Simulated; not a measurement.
# Sr2TlCd: one candidate structure, part 2 of 2

Aim: relax Sr2TlCd from this start, ZnCu2Ni type (P4/mmm, No. 123), and see where it ends.

DFT PBE, scalar-relativistic, plane waves, PAW.

## (4) Variant: mp_grid.grid [15, 15, 15]

The input, input.yaml:

```yaml
crystal:
  lattice:
    - [5.8241480503, 0.0, 0.0]
    - [0.0, 5.8241480503, 0.0]
    - [0.0, 0.0, 4.0190811051]
  atoms:
    - { symbol: Sr, position: [0.0, 0.5, 0.5] }
    - { symbol: Sr, position: [0.5, 0.0, 0.5] }
    - { symbol: Tl, position: [0.5, 0.5, 0.0] }
    - { symbol: Cd, position: [0.0, 0.0, 0.0] }
basis:
  ecutwfc: 420
kpoints:
  mp_grid: { grid: [15, 15, 15] }
hamiltonian:
  xc: pbe
scf:
  occupations: { method: gaussian, width: 0.1 }
output:
  forces: true
  eigenvalues: true
  stress: true
```

Launch:

```
$ dft run input.yaml --threads 1 --pin off --max-ram 2560MiB --backend cpu --events-out ev --progress --plain --runs-dir out
```

Standard output, cut to the lines that bear on the results:

```text
Warning: RAYON_NUM_THREADS=1 ignored (pool sized by the plan → 1); use --threads N
[...]
Pseudopotentials: kind: paw
Pseudopotential: Sr, paw, valence charge 10, recommended cutoff 420 eV (normal), Sr.paw
Pseudopotential: Tl, paw, valence charge 13, recommended cutoff 420 eV (normal), Tl.paw
Pseudopotential: Cd, paw, valence charge 20, recommended cutoff 420 eV (normal), Cd.paw
Functional definition: PBE
[...]
Crystal: 4 atoms, lattice volume = 136.330 Å³
Basis set: ecut = 420 eV, 2697 PW (Γ), exchange–correlation on 80×80×54 points (8 copies of the dense FFT grid, shifted against one another)
Bands: 32, of which v1, the nominal top of the filled ones, is band 27 counted from 1 (26 counted from 0)
Symmetry: 16 space group operations
Space group: P4/mmm (ITA 123), of the structure as read, at distance tolerance 5.1e-5 Å
k-points: 288 of 3375
[...]
SCF iter   1: F=—  HF=-26788.615462 eV  |F-HF|=—  |Δ(HF+E_count)|=         —  Δρ=1.70e-3  dr2=7.72e-3  ethr=1.77e-3  ⟨swp⟩=9.0  Hψ=44729  notcnv=0
[...]
SCF iter   7: F=-26788.618114 eV  HF=-26788.618114 eV  |F-HF|=3.18e-9  |Δ(HF+E_count)|=   1.11e-9  Δρ=2.63e-6  dr2=1.40e-8  ethr=1.89e-10  ⟨swp⟩=9.3  Hψ=43962  notcnv=0
[...]
SCF converged after 7 iterations
Free energy (F): -26788.618114 eV
[...]
E sigma→0 (E₀):  -26788.612667 eV
Entropy (-TS):   -0.010893 eV (-2.723 meV/atom)
Fermi energy:    8.543600 eV
[...]
--- Forces (eV/Å), atoms counted from 1 ---
  atom   1  Sr     0.00000000    -0.00000000     0.00000000
  atom   2  Sr    -0.00000000     0.00000000     0.00000000
  atom   3  Tl     0.00000000     0.00000000     0.00000000
  atom   4  Cd    -0.00000000    -0.00000000     0.00000000
[...]
--- Stress (GPa, compression-positive) ---
       -0.016114       0.000000       0.000000
        0.000000      -0.016114       0.000000
        0.000000       0.000000       0.079699
  P = ⅓ Tr σ = 0.0158 GPa (0.158 kbar)
--- Band table (eV; the first three rows and the last of 288) ---
[...]
```

Run time: 58 s. Hardware: 1 thread of Arm Neoverse V2, shared host; peak memory 0.98 GiB.

```
    run     ending  energy change  pressure (GPa)  gap (eV)  force (eV/Å)  cycles   time
 step 3  converged              0             0.0      0.00          0.00       -  5 min
variant  converged  +0.1 meV/atom             0.0      0.00          0.00       7   58 s
```

Changing the k-point mesh leaves the energy as it was (+0.1 meV/atom).

## (5) Results

What follows sums up all 2 parts. Changes of volume or cell count from the first structure of part 1.

Formation energies count from the elements, computed with the same settings in runs not shown here.

| quantity | value |
| --- | --- |
| cell | a = 5.824 Å, b = 5.824 Å, c = 4.019 Å, α = 90.00°, β = 90.00°, γ = 90.00° |
| space group | P4/mmm (No. 123) |
| volume | 34.08 Å³/atom |
| gap on the mesh | none (metal) |
| formation energy from the elements | -0.391 eV/atom |

In words: The space group stayed P4/mmm, and from the first guess the volume went from 32.71 to 34.08 Å³/atom. With -0.39 eV/atom it lies under the elements, which doesn't yet make it stable against other compounds of them. Spin-orbit coupling is left out for Tl.
